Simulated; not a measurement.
# MoW5: further runs on a relaxed guess, part 2 of 4

The task, for MoW5: compute bands, density of states and charges, tighten the relaxation, compute its phonons and see how the gap depends on the functional.

DFT PBE, scalar-relativistic, plane waves, PAW. Earlier steps stand in the parts before.

### 3 Tight relaxation for the response runs, on the response runs' mesh and smearing

Contents of input.yaml:

```yaml
crystal:
  lattice:
    - [3.1798400493, 0.0, 0.0]
    - [0.0, 3.1798400493, 0.0]
    - [0.0, 0.0, 9.5417944755]
  atoms:
    - { symbol: Mo, position: [0.5, 0.5, 0.5] }
    - { symbol: W, position: [0.0, 0.0, 0.6659344438] }
    - { symbol: W, position: [0.5, 0.5, 0.8328578056] }
    - { symbol: W, position: [0.0, 0.0, 0.0] }
    - { symbol: W, position: [0.5, 0.5, 0.1671421944] }
    - { symbol: W, position: [0.0, 0.0, 0.3340655562] }
basis:
  ecutwfc: 420
kpoints:
  mp_grid: { grid: [12, 12, 4] }
hamiltonian:
  xc: pbe
scf:
  occupations: { method: fermi_dirac, width: 0.15 }
output:
  forces: true
  stress: true
  eigenvalues: true
relax:
  adjacent_minimum: "off"
  f_tol: 0.001
  max_steps: 60
  cell: { stress_tol: 0.01 }
```

Run with:

```console
dft run input.yaml --threads 1 --pin off --max-ram 2560MiB --backend cpu --events-out ev --progress --plain --runs-dir out
```

The program printed:

```text
Warning: RAYON_NUM_THREADS=1 ignored (pool sized by the plan → 1); use --threads N
band count auto-derived: 52 (N_el = 84.0; filled up to band 42; 51 by the electrons, moments and atoms)
Engine: dft, x86_64-unknown-linux-gnu
Pseudopotentials: kind: paw
Pseudopotential: Mo, paw, valence charge 14, recommended cutoff 420 eV (normal), Mo.paw
Pseudopotential: W, paw, valence charge 14, recommended cutoff 420 eV (normal), W.paw
Functional definition: PBE
  parameter kappa = 0.804
  parameter beta = 0.06672455060314922
  exchange = pbe_x(kappa = kappa, mu = beta*pi^2/3)
  correlation = pbe_c(beta = beta)
Crystal: 6 atoms, lattice volume = 96.481 Å³
Basis set: ecut = 420 eV, 1895 PW (Γ), exchange–correlation on 48×48×128 points (8 copies of the dense FFT grid, shifted against one another)
Bands: 52, of which v1, the nominal top of the filled ones, is band 42 counted from 1 (41 counted from 0)
Symmetry: 16 space group operations
Space group: P4/mmm (ITA 123), of the structure as read, at distance tolerance 4.6e-5 Å
k-points: 84 of 576
Non-local potential: Mo, projectors of the file, l = 0: 3, l = 1: 2, l = 2: 2, l = 3: 1
Non-local potential: W, projectors of the file, l = 0: 3, l = 1: 2, l = 2: 2, l = 3: 1
PAW form: soft (Blöchl's): semilocal exchange-correlation on the pseudo side does not see the compensation charge
PAW one-centre angular grid: Mo, 590 points (default); XC on 64 Gauss nodes
PAW one-centre angular grid: W, 590 points (default); XC on 64 Gauss nodes
Initial density: superposition of atomic densities (neutral atoms: chi_scale 0, normalization atom), corrected by the library's trained network
Initial wavefunctions: pseudopotential atomic-orbital guess
Functional: x = pbe(κ = 0.804, μ = 0.2195149727645171), c = pbe(β = 0.06672455060314922)
SCF iter   1: F=—  HF=-56880.261957 eV  |F-HF|=—  |Δ(HF+E_count)|=         —  Δρ=2.57e-3  dr2=1.95e-2  ethr=1.77e-3  ⟨swp⟩=4.4  Hψ=15604  notcnv=0
preconditioner: auto → Kerker (q_TF=auto, 2.666 Å⁻¹)  [metal: Δε(μ)=0.008 eV  Ē_g=5.115 eV  σ=0.150 eV  W_gap=0.01  n_scr=28 (ndim 8)  ℏωp=22.7 eV  f_vac=0.000  D(μ)=2.93/eV (n_scr^D=18)]
SCF iter   2: F=—  HF=-56880.260713 eV  |F-HF|=—  |Δ(HF+E_count)|=   1.24e-3  Δρ=1.45e-3  dr2=7.04e-3  ethr=2.32e-5  ⟨swp⟩=1.1  Hψ=5050  notcnv=0
SCF iter   3: F=—  HF=-56880.260406 eV  |F-HF|=—  |Δ(HF+E_count)|=   3.07e-4  Δρ=1.78e-4  dr2=7.67e-5  ethr=8.38e-6  ⟨swp⟩=1.7  Hψ=4610  notcnv=0
SCF iter   4: F=—  HF=-56880.260414 eV  |F-HF|=—  |Δ(HF+E_count)|=   8.66e-6  Δρ=4.19e-5  dr2=1.18e-5  ethr=9.13e-8  ⟨swp⟩=2.0  Hψ=5908  notcnv=0
SCF iter   5: F=—  HF=-56880.260413 eV  |F-HF|=—  |Δ(HF+E_count)|=   1.02e-6  Δρ=1.30e-5  dr2=3.12e-7  ethr=1.41e-8  ⟨swp⟩=1.6  Hψ=4464  notcnv=0
SCF iter   6: F=-56880.260413 eV  HF=-56880.260413 eV  |F-HF|=2.13e-8  |Δ(HF+E_count)|=   4.82e-8  Δρ=2.95e-6  dr2=2.52e-8  ethr=1.19e-10  ⟨swp⟩=6.6  Hψ=16491  notcnv=0
SCF 1 converged in 6 iterations: F = -56880.260413 eV  dr2 = 2.52e-8
relax step   1: F+E_penalty+E_count = -56880.26041308 eV  Δ(F+E_penalty+E_count) = +0.000e0 eV  max|allowed force component| = 2.611e-2 eV/Å  Δτ_max = 0.0000 Å  P = -0.022 GPa  Ω = 96.481 Å³  (6 SCF iters, dr2 threshold 1.00e-7 eV, accepted)
Crystal: 6 atoms, lattice volume = 96.449 Å³
Initial density: handed on by an earlier stage of this run
Initial wavefunctions: those handed on with the density
iter 1 solved again at ethr=8.22e-7 eV; its pass at ethr=3.10e-3 eV (dr2=6.91e-4 eV) is discarded
SCF iter   1: F=—  HF=-56880.260270 eV  |F-HF|=—  |Δ(HF+E_count)|=         —  Δρ=5.13e-4  dr2=6.75e-4  ethr=8.22e-7  ⟨swp⟩=1.7  Hψ=14172  notcnv=0
preconditioner: auto → Kerker (q_TF=auto, 2.666 Å⁻¹)  [metal: Δε(μ)=0.056 eV  Ē_g=5.119 eV  σ=0.150 eV  W_gap=0.09  n_scr=28 (ndim 8)  ℏωp=22.7 eV  f_vac=0.000  D(μ)=2.94/eV (n_scr^D=18)]
SCF iter   2: F=—  HF=-56880.260236 eV  |F-HF|=—  |Δ(HF+E_count)|=   3.42e-5  Δρ=2.87e-4  dr2=2.41e-4  ethr=8.04e-7  ⟨swp⟩=1.0  Hψ=4368  notcnv=0
SCF iter   3: F=—  HF=-56880.260214 eV  |F-HF|=—  |Δ(HF+E_count)|=   2.13e-5  Δρ=3.26e-5  dr2=4.41e-6  ethr=2.87e-7  ⟨swp⟩=1.6  Hψ=4541  notcnv=0
SCF iter   4: F=—  HF=-56880.260232 eV  |F-HF|=—  |Δ(HF+E_count)|=   1.79e-5  Δρ=7.31e-6  dr2=1.87e-7  ethr=5.25e-9  ⟨swp⟩=2.0  Hψ=5847  notcnv=0
iter 5 did not close the SCF: its close was put off for the readings that it lacked (scf_convergence_deferred on its scf_iter line)
SCF iter   5: F=-56880.260232 eV  HF=-56880.260232 eV  |F-HF|=2.92e-9  |Δ(HF+E_count)|=   1.76e-8  Δρ=1.47e-6  dr2=4.07e-9  ethr=2.23e-10  ⟨swp⟩=2.1  Hψ=5916  notcnv=0
SCF iter   6: F=-56880.260232 eV  HF=-56880.260232 eV  |F-HF|=2.40e-10  |Δ(HF+E_count)|=  2.62e-10  Δρ=3.11e-7  dr2=2.78e-10  ethr=4.85e-12  ⟨swp⟩=1.9  Hψ=13053  notcnv=0
the search or the solves at the SCF's close seem to have found levels that the self-consistency loop had missed (the run counts 1). By its estimate they hold 1.36e-11 electrons. The energies and the density leave them out; if the run goes on with those levels, later outputs use occupations computed again with them
SCF 2 converged in 6 iterations: F = -56880.260232 eV  dr2 = 2.78e-10
relax step   2: F+E_penalty+E_count = -56880.26023233 eV  Δ(F+E_penalty+E_count) = +1.807e-4 eV  max|allowed force component| = 6.810e-2 eV/Å  Δτ_max = 0.0044 Å  P = +0.095 GPa  Ω = 96.449 Å³  energy of the carried Pulay correction = +1.384e-5 eV  (6 SCF iters, dr2 threshold 4.26e-8 eV, rejected (line search))
Crystal: 6 atoms, lattice volume = 96.476 Å³
iter 1 solved again at ethr=4.56e-7 eV; its pass at ethr=3.10e-3 eV (dr2=3.83e-4 eV) is discarded
SCF iter   1: F=—  HF=-56880.260463 eV  |F-HF|=—  |Δ(HF+E_count)|=         —  Δρ=3.73e-4  dr2=3.75e-4  ethr=4.56e-7  ⟨swp⟩=1.7  Hψ=14165  notcnv=0
preconditioner: auto → Kerker (q_TF=auto, 2.666 Å⁻¹)  [metal: Δε(μ)=0.009 eV  Ē_g=5.117 eV  σ=0.150 eV  W_gap=0.02  n_scr=28 (ndim 8)  ℏωp=22.7 eV  f_vac=0.000  D(μ)=2.93/eV (n_scr^D=18)]
SCF iter   2: F=—  HF=-56880.260442 eV  |F-HF|=—  |Δ(HF+E_count)|=   2.08e-5  Δρ=2.10e-4  dr2=1.36e-4  ethr=4.46e-7  ⟨swp⟩=1.0  Hψ=4368  notcnv=0
SCF iter   3: F=—  HF=-56880.260428 eV  |F-HF|=—  |Δ(HF+E_count)|=   1.33e-5  Δρ=2.37e-5  dr2=2.52e-6  ethr=1.62e-7  ⟨swp⟩=1.6  Hψ=4509  notcnv=0
SCF iter   4: F=—  HF=-56880.260451 eV  |F-HF|=—  |Δ(HF+E_count)|=   2.21e-5  Δρ=5.41e-6  dr2=1.03e-7  ethr=3.00e-9  ⟨swp⟩=2.0  Hψ=5807  notcnv=0
SCF iter   5: F=—  HF=-56880.260451 eV  |F-HF|=—  |Δ(HF+E_count)|=   1.02e-8  Δρ=1.10e-6  dr2=2.40e-9  ethr=1.22e-10  ⟨swp⟩=2.1  Hψ=5916  notcnv=0
SCF iter   6: F=—  HF=-56880.260451 eV  |F-HF|=—  |Δ(HF+E_count)|=  1.53e-10  Δρ=2.41e-7  dr2=1.46e-10  ethr=2.86e-12  ⟨swp⟩=2.6  Hψ=7065  notcnv=0
SCF iter   7: F=—  HF=-56880.260451 eV  |F-HF|=—  |Δ(HF+E_count)|=  1.46e-11  Δρ=4.44e-8  dr2=4.30e-12  ethr=1.00e-12  ⟨swp⟩=1.0  Hψ=4368  notcnv=0
SCF iter   8: F=-56880.260451 eV  HF=-56880.260451 eV  |F-HF|=2.18e-11  |Δ(HF+E_count)|=  2.18e-11  Δρ=1.18e-8  dr2=3.79e-13  ethr=1.00e-12  ⟨swp⟩=5.2  Hψ=16575  notcnv=0
SCF 3 converged in 8 iterations: F = -56880.260451 eV  dr2 = 3.79e-13
relax step   3: F+E_penalty+E_count = -56880.26045055 eV  Δ(F+E_penalty+E_count) = -3.747e-5 eV  max|allowed force component| = 1.259e-3 eV/Å  Δτ_max = 0.0011 Å  P = -0.001 GPa  Ω = 96.476 Å³  energy of the carried Pulay correction = +2.240e-6 eV  (8 SCF iters, accepted)
Crystal: 6 atoms, lattice volume = 96.466 Å³
iter 1 solved again at ethr=4.74e-9 eV; its pass at ethr=3.10e-3 eV (dr2=3.98e-6 eV) is discarded
SCF iter   1: F=—  HF=-56880.260431 eV  |F-HF|=—  |Δ(HF+E_count)|=         —  Δρ=3.25e-5  dr2=3.88e-6  ethr=4.74e-9  ⟨swp⟩=2.2  Hψ=17607  notcnv=0
preconditioner: auto → Kerker (q_TF=auto, 2.666 Å⁻¹)  [metal: Δε(μ)=0.004 eV  Ē_g=5.118 eV  σ=0.150 eV  W_gap=0.01  n_scr=28 (ndim 8)  ℏωp=22.7 eV  f_vac=0.000  D(μ)=2.93/eV (n_scr^D=18)]
SCF iter   2: F=—  HF=-56880.260453 eV  |F-HF|=—  |Δ(HF+E_count)|=   2.15e-5  Δρ=1.86e-5  dr2=1.48e-6  ethr=4.62e-9  ⟨swp⟩=1.0  Hψ=4368  notcnv=0
SCF iter   3: F=—  HF=-56880.260453 eV  |F-HF|=—  |Δ(HF+E_count)|=   8.56e-8  Δρ=2.05e-6  dr2=3.06e-8  ethr=1.76e-9  ⟨swp⟩=1.3  Hψ=4416  notcnv=0
SCF iter   4: F=—  HF=-56880.260453 eV  |F-HF|=—  |Δ(HF+E_count)|=   3.74e-9  Δρ=6.62e-7  dr2=2.01e-9  ethr=3.64e-11  ⟨swp⟩=1.5  Hψ=4616  notcnv=0
iter 5 did not close the SCF: its close was put off for the readings that it lacked (scf_convergence_deferred on its scf_iter line)
SCF iter   5: F=-56880.260453 eV  HF=-56880.260453 eV  |F-HF|=3.64e-11  |Δ(HF+E_count)|=  2.18e-10  Δρ=2.45e-7  dr2=7.95e-11  ethr=2.40e-12  ⟨swp⟩=2.0  Hψ=5538  notcnv=0
SCF iter   6: F=-56880.260453 eV  HF=-56880.260453 eV  |F-HF|=1.46e-11  |Δ(HF+E_count)|=  2.18e-11  Δρ=3.91e-8  dr2=2.33e-12  ethr=1.00e-12  ⟨swp⟩=3.1  Hψ=14170  notcnv=0
SCF 4 converged in 6 iterations: F = -56880.260453 eV  dr2 = 2.33e-12
relax step   4: F+E_penalty+E_count = -56880.26045291 eV  Δ(F+E_penalty+E_count) = -2.364e-6 eV  max|allowed force component| = 2.840e-3 eV/Å  Δτ_max = 0.0002 Å  P = +0.030 GPa  Ω = 96.466 Å³  energy of the carried Pulay correction = +6.514e-6 eV  (6 SCF iters, dr2 threshold 9.91e-11 eV, rejected (line search))
Crystal: 6 atoms, lattice volume = 96.475 Å³
iter 1 solved again at ethr=2.97e-9 eV; its pass at ethr=3.10e-3 eV (dr2=2.49e-6 eV) is discarded
SCF iter   1: F=—  HF=-56880.260429 eV  |F-HF|=—  |Δ(HF+E_count)|=         —  Δρ=2.62e-5  dr2=2.42e-6  ethr=2.97e-9  ⟨swp⟩=2.8  Hψ=17522  notcnv=0
preconditioner: auto → Kerker (q_TF=auto, 2.666 Å⁻¹)  [metal: Δε(μ)=0.004 eV  Ē_g=5.117 eV  σ=0.150 eV  W_gap=0.01  n_scr=28 (ndim 8)  ℏωp=22.7 eV  f_vac=0.000  D(μ)=2.93/eV (n_scr^D=18)]
SCF iter   2: F=—  HF=-56880.260451 eV  |F-HF|=—  |Δ(HF+E_count)|=   2.15e-5  Δρ=1.49e-5  dr2=9.00e-7  ethr=2.88e-9  ⟨swp⟩=1.0  Hψ=4368  notcnv=0
SCF iter   3: F=—  HF=-56880.260451 eV  |F-HF|=—  |Δ(HF+E_count)|=   5.35e-8  Δρ=1.68e-6  dr2=2.10e-8  ethr=1.07e-9  ⟨swp⟩=1.3  Hψ=4413  notcnv=0
SCF iter   4: F=—  HF=-56880.260451 eV  |F-HF|=—  |Δ(HF+E_count)|=   2.42e-9  Δρ=5.42e-7  dr2=1.20e-9  ethr=2.50e-11  ⟨swp⟩=1.4  Hψ=4519  notcnv=0
SCF iter   5: F=—  HF=-56880.260451 eV  |F-HF|=—  |Δ(HF+E_count)|=  1.31e-10  Δρ=1.95e-7  dr2=4.32e-11  ethr=1.43e-12  ⟨swp⟩=2.0  Hψ=5467  notcnv=0
SCF iter   6: F=-56880.260451 eV  HF=-56880.260451 eV  |F-HF|=1.46e-11  |Δ(HF+E_count)|=  2.18e-11  Δρ=3.33e-8  dr2=1.46e-12  ethr=1.00e-12  ⟨swp⟩=5.0  Hψ=19061  notcnv=0
SCF 5 converged in 6 iterations: F = -56880.260451 eV  dr2 = 1.46e-12
relax step   5: F+E_penalty+E_count = -56880.26045069 eV  Δ(F+E_penalty+E_count) = -1.441e-7 eV  max|allowed force component| = 7.158e-5 eV/Å  Δτ_max = 0.0001 Å  P = -0.001 GPa  Ω = 96.475 Å³  energy of the carried Pulay correction = +2.265e-6 eV  (6 SCF iters, accepted)
Initial wavefunctions: pseudopotential atomic-orbital guess (no wavefunctions were taken with the density)
iter 1 solved again at ethr=4.36e-9 eV; its pass at ethr=3.10e-3 eV (dr2=3.67e-6 eV) is discarded
SCF iter   1: F=—  HF=-56880.260427 eV  |F-HF|=—  |Δ(HF+E_count)|=         —  Δρ=6.85e-7  dr2=1.55e-10  ethr=4.36e-9  ⟨swp⟩=4.2  Hψ=29888  notcnv=0
SCF iter   2: F=—  HF=-56880.260448 eV  |F-HF|=—  |Δ(HF+E_count)|=   2.15e-5  Δρ=2.70e-7  dr2=1.73e-11  ethr=1.00e-12  ⟨swp⟩=3.5  Hψ=9952  notcnv=0
SCF iter   3: F=—  HF=-56880.260448 eV  |F-HF|=—  |Δ(HF+E_count)|=  7.28e-12  Δρ=1.86e-7  dr2=8.67e-12  ethr=1.00e-12  ⟨swp⟩=1.0  Hψ=4368  notcnv=0
iter 4 did not close the SCF: its close was put off for the readings that it lacked (scf_convergence_deferred on its scf_iter line)
SCF iter   4: F=-56880.260448 eV  HF=-56880.260448 eV  |F-HF|=0.00e0  |Δ(HF+E_count)|=    0.00e0  Δρ=1.97e-8  dr2=2.29e-13  ethr=1.00e-12  ⟨swp⟩=1.0  Hψ=4368  notcnv=0
iter 5 did not close the SCF: its close was put off for the readings that it lacked (scf_convergence_deferred on its scf_iter line)
SCF iter   5: F=-56880.260448 eV  HF=-56880.260448 eV  |F-HF|=7.28e-12  |Δ(HF+E_count)|=  1.46e-11  Δρ=9.58e-9  dr2=4.43e-14  ethr=1.00e-12  ⟨swp⟩=1.0  Hψ=4368  notcnv=0
iter 6 did not close the SCF: its close was put off for the readings that it lacked (scf_convergence_deferred on its scf_iter line)
SCF iter   6: F=-56880.260448 eV  HF=-56880.260448 eV  |F-HF|=0.00e0  |Δ(HF+E_count)|=  7.28e-12  Δρ=7.05e-9  dr2=1.81e-14  ethr=1.00e-12  ⟨swp⟩=1.0  Hψ=4368  notcnv=0
iter 7 did not close the SCF: its close was put off for the readings that it lacked (scf_convergence_deferred on its scf_iter line)
SCF iter   7: F=-56880.260448 eV  HF=-56880.260448 eV  |F-HF|=7.28e-12  |Δ(HF+E_count)|=  1.46e-11  Δρ=3.83e-9  dr2=5.13e-15  ethr=1.00e-12  ⟨swp⟩=1.0  Hψ=4368  notcnv=0
SCF iter   8: F=-56880.260448 eV  HF=-56880.260448 eV  |F-HF|=2.18e-11  |Δ(HF+E_count)|=  2.18e-11  Δρ=2.28e-9  dr2=1.92e-15  ethr=1.00e-12  ⟨swp⟩=2.0  Hψ=9892  notcnv=0
SCF 6 converged in 8 iterations: F = -56880.260448 eV  dr2 = 1.92e-15
relax step   6: F+E_penalty+E_count = -56880.26044808 eV  Δ(F+E_penalty+E_count) = +2.612e-6 eV  max|allowed force component| = 7.210e-5 eV/Å  Δτ_max = 0.0000 Å  P = -0.001 GPa  Ω = 96.475 Å³  stress off target by 2.12e-3 GPa  SCF on the basis re-selected at this cell (its energy is not comparable with the rows above)  (8 SCF iters)
basis re-selected at this cell: Δ(F+E_penalty+E_count) = +2.612e-6 eV, ΔP = +0.000 GPa vs the last step (what re-selecting the basis moved, of the pressure what is left beyond the Pulay correction that the steps carried, after the strain that the cell walked since its last selection, with what the two solves' SCF thresholds leave and, on support functions, any second-order correction that the steps lacked; it is no measure of the basis error at this ecutwfc). This SCF's stress stands 2.12e-3 GPa from its target on what of the cell is left free (relax.cell.stress_tol is 1.00e-2 GPa) and its largest allowed force component is 7.21e-5 eV/Å (relax.f_tol is 1.00e-3 eV/Å): within both
SCF converged after 8 iterations
Free energy (F): -56880.260448 eV
Harris-Foulkes:  -56880.260448 eV  (|F-HF|=2.18e-11)
Internal energy: -56880.036768 eV  (E = F + TS)
E sigma→0 (E₀):  -56880.148608 eV
Entropy (-TS):   -0.223680 eV (-37.280 meV/atom)
Fermi energy:    21.947325 eV
--- Per-component energies (eV) ---
  E_band       = -495.285145
  E_kinetic    = 2687.810665
  E_local      = -3846.510749  (includes V_loc(G=0)·N_el)
  E_nonlocal   = 144.040237
  E_hartree    = 1354.734597
  E_xc         = -1517.536474
  E_vxc        = -1422.115178  (∫ρ·V_xc dr)
  E_paw        = -46013.056739  (= ΣΔE_a)
  E_vpaw       = -767.979042  (= ΣTr[D̂ρ^β])
  E_aug_tail   = -0.000272  (compensation charges beyond the density's cutoff)
  E_ewald      = -9689.518032
  E_smearing   = -0.223680  (= −TS)
  E_closure    = 0.000000  (closes the sum)
  Σ components = -56880.260448   (vs F -56880.260448, Δ=0.00e0)
--- Forces (eV/Å), atoms counted from 1 ---
  atom   1  Mo     0.00000000     0.00000000     0.00000000
  atom   2  W      0.00000000     0.00000000     0.00005019
  atom   3  W      0.00000000     0.00000000     0.00007210
  atom   4  W     -0.00000000    -0.00000000     0.00000000
  atom   5  W      0.00000000     0.00000000    -0.00007210
  atom   6  W      0.00000000     0.00000000    -0.00005019
  max |Σ_I F_I| component: 1.36e-20 eV/Å
--- Stress (GPa, compression-positive) ---
       -0.002124       0.000000       0.000000
        0.000000      -0.002124       0.000000
        0.000000       0.000000       0.000786
  P = ⅓ Tr σ = -0.0012 GPa (-0.012 kbar)
--- Band table (eV; the first three rows and the last of 84) ---
  k-point 0: bands = ["-52.1576", "-52.1335", "-52.0830", "-52.0009", "-51.9548", "-39.0729", "-16.6304", "-16.6139", "-16.5950", "-16.5950", "-16.4450", "-16.4450", "-16.4173", "-16.2631", "-16.2631", "-16.1836", "-16.0094", "-16.0094", "-15.8947", "-15.8488", "-15.8488", "-13.1688", "-13.0259", "-13.0259", "12.7030", "14.8448", "15.4080", "16.3123", "16.3127", "17.5960", "17.6171", "17.7038", "17.7090", "20.6903", "20.6903", "20.7188", "20.7730", "20.7730", "20.8186", "20.8186", "21.1956", "21.2655", "21.8182", "21.9471", "22.7296", "22.7296", "22.9181", "22.9181", "24.0205", "24.0634", "24.6442", "24.9384"]
  k-point 1: bands = ["-52.1566", "-52.1353", "-52.0819", "-52.0015", "-51.9546", "-39.0729", "-16.6420", "-16.5917", "-16.5917", "-16.5891", "-16.4548", "-16.4548", "-16.4428", "-16.2517", "-16.2517", "-16.1680", "-16.0169", "-16.0169", "-15.8980", "-15.8462", "-15.8462", "-13.1690", "-13.0259", "-13.0259", "12.8434", "14.1859", "16.1537", "16.3964", "16.4423", "17.0807", "17.2824", "17.6396", "18.3891", "20.2072", "20.6593", "20.6593", "20.7236", "20.7236", "20.7914", "21.0200", "21.0200", "21.3861", "22.0224", "22.0224", "22.2485", "22.4964", "23.8152", "23.8152", "23.8211", "23.9846", "24.0890", "24.7416"]
  k-point 2: bands = ["-52.1555", "-52.1372", "-52.0807", "-52.0020", "-51.9545", "-39.0729", "-16.6472", "-16.5880", "-16.5880", "-16.5647", "-16.4725", "-16.4643", "-16.4643", "-16.2405", "-16.2405", "-16.1537", "-16.0246", "-16.0246", "-15.9015", "-15.8438", "-15.8438", "-13.1692", "-13.0259", "-13.0259", "13.0876", "13.6907", "16.6037", "16.7082", "16.7424", "16.8257", "16.9066", "17.2660", "19.2329", "19.2597", "20.6468", "20.6468", "20.7040", "20.7040", "20.9614", "21.0758", "21.3763", "21.3763", "21.4729", "21.4729", "23.0932", "23.1125", "23.2310", "23.3065", "24.2017", "24.5312", "24.8240", "24.8240"]
  k-point 83: bands = ["-52.0917", "-52.0875", "-52.0358", "-52.0177", "-52.0136", "-39.0366", "-16.9327", "-16.9327", "-16.7598", "-16.7598", "-16.4380", "-16.4356", "-16.4356", "-16.3303", "-16.2856", "-16.2584", "-16.2220", "-16.1430", "-16.1430", "-15.8780", "-15.8780", "-13.2061", "-13.2061", "-13.1594", "16.4411", "16.4784", "16.5708", "16.8405", "18.4187", "18.4187", "18.4817", "18.4817", "19.0659", "19.0681", "19.0681", "19.1113", "19.1113", "19.1165", "21.6404", "21.6404", "21.8870", "21.8870", "23.8900", "24.1814", "24.2274", "24.3263", "24.3418", "25.0111", "25.0568", "25.0681", "25.0866", "25.1696"]
--- Relaxed structure (5 steps of the walk, 3 accepted, 1 SCFs on fresh bases) ---
  F+E_penalty+E_count = -56880.26044808 eV   max|allowed force component| = 7.210e-5 eV/Å   (the final SCF, on the basis selected at the relaxed cell)
  cell:  # Å, volume = 96.4755 Å³
    - [3.179797659225625, 2.607927998914093e-37, 0.0]
    - [2.607927998914093e-37, 3.179797659225625, 0.0]
    - [0.0, 0.0, 9.541529591345574]
  atoms:
    - { symbol: Mo, position: [0.5, 0.5, 0.5] }
    - { symbol: W, position: [3.4502617859945077e-38, 2.95736724513815e-38, 0.666055811703884] }
    - { symbol: W, position: [0.5, 0.5, 0.8328219847983448] }
    - { symbol: W, position: [3.5981301482514156e-37, 5.914734490276301e-38, -5.918054858054115e-23] }
    - { symbol: W, position: [0.5, 0.5, 0.16717801520165515] }
    - { symbol: W, position: [-9.118549005842629e-37, 2.95736724513815e-38, 0.333944188296116] }
```

Wall time 2.5 min (1 thread of AMD EPYC (Zen 3), shared host); peak memory 0.61 GiB.

The steps of the relaxation:

| step | energy from step 1 (eV/cell) | largest force component (eV/Å) | pressure (GPa) | volume (Å³) |
| --- | --- | --- | --- | --- |
| 1 | 0.0000 | 0.0261 | -0.02 | 96.48 |
| 2 | 0.0002 | 0.0681 | 0.10 | 96.45 |
| 3 | 0.0000 | 0.0013 | 0.00 | 96.48 |
| 4 | 0.0000 | 0.0028 | 0.03 | 96.47 |
| 5 | 0.0000 | 0.0001 | 0.00 | 96.48 |
| 6 | 0.0000 | 0.0001 | 0.00 | 96.48 |

Step 1 is the start. Step 6 repeats the geometry before it on a plane-wave basis chosen anew for that cell, so its energy need not be comparable with the rows above. Steps 2, 4 were tried and not accepted.

|  | before | after | change |
| --- | --- | --- | --- |
| a (Å) | 3.180 | 3.180 | 0.0 % |
| b (Å) | 3.180 | 3.180 | 0.0 % |
| c (Å) | 9.542 | 9.542 | 0.0 % |
| volume (Å³/atom) | 16.08 | 16.08 | 0.0 % |
| shortest distance (Å) | 2.750 | 2.751 | 0.0 % |
| space group (0.01 Å) | P4/mmm | P4/mmm | same |

The run keeps the 16 symmetry operations of the start, so it could not have lowered the symmetry.

[end of part 2 of 4]
